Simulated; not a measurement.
**Ionising plutonium step by step, Pu²⁴⁺ to Pu⁴⁷⁺**

One table from this session's results is given with a row withheld; the runs are named, their logs left out.

Program: a radial shooting solver on a logarithmic mesh, Libxc functionals. Level of theory: scalar-relativistic Kohn-Sham, r2SCAN, spin-polarised, spherical densities, finite nucleus; open shells are filled with parallel spins first. These are calculated values, not measurements, unless marked.

## The system

```
element             : plutonium (Z = 94)
charges             : 24 to 47
first configuration : [Xe] 4f14 5d2
last configuration  : [Kr] 4d10 4f1
```

The outer shells:

Pu²⁴⁺
```
[Xe] core
4f [↑↓][↑↓][↑↓][↑↓][↑↓][↑↓][↑↓]
5d [↑ ][↑ ][  ][  ][  ]
```

Pu⁴⁷⁺
```
[Kr] core
4d [↑↓][↑↓][↑↓][↑↓][↑↓]
4f [↑ ][  ][  ][  ][  ][  ][  ]
```

Set-up of the first run:

Settings of this run:

```text
Z 94
configuration [Xe] 4f14 5d2
relativity scalar-relativistic
functional r2scan,r2scan
spin polarised
nucleus finite rms 5.8948 fm
c 137.035999084
```

Steps of the session up to this table: Pu²⁴⁺, [Xe] 4f14 5d2.

One of the session's tables, all rows but one given; the rest of the session is left out.

It belongs to the step «Pu²⁴⁺, [Xe] 4f14 5d2». From the orbitals of this run (lengths in bohr):

| level | <r> | outermost maximum (interpolated) | 90 % within | nodes |
| --- | --- | --- | --- | --- |
| 4f up | 0.3343 | 0.274 | 0.514 | 0 |
| 4f down | 0.3340 | 0.274 | 0.513 | 0 |
| 5s up | 0.6131 | 0.596 | 0.857 | 4 |
| 5s down | ? | ? | ? | ? |
| 5p up | 0.6709 | 0.653 | 0.940 | 3 |
| 5p down | 0.6694 | 0.652 | 0.938 | 3 |
| 5d up | 0.7321 | 0.710 | 1.04 | 2 |
| 5d down | 0.7301 | 0.708 | 1.03 | 2 |

Q: Estimate the row for 5s down from the others.

**Answer.** <r>: 0.6118; outermost maximum (interpolated): 0.595; 90 % within: 0.855; nodes: 4. In the column «<r>» it lies between 4f up (0.3343) and 5s up (0.6131).

Caveats from the session: Open shells are spherical and high-spin; term and fine-structure splittings are not resolved.

Cost: 24 timed runs behind this took 0.18 to 0.27 s of wall time each (median 0.2 s), on one thread (processor not recorded).
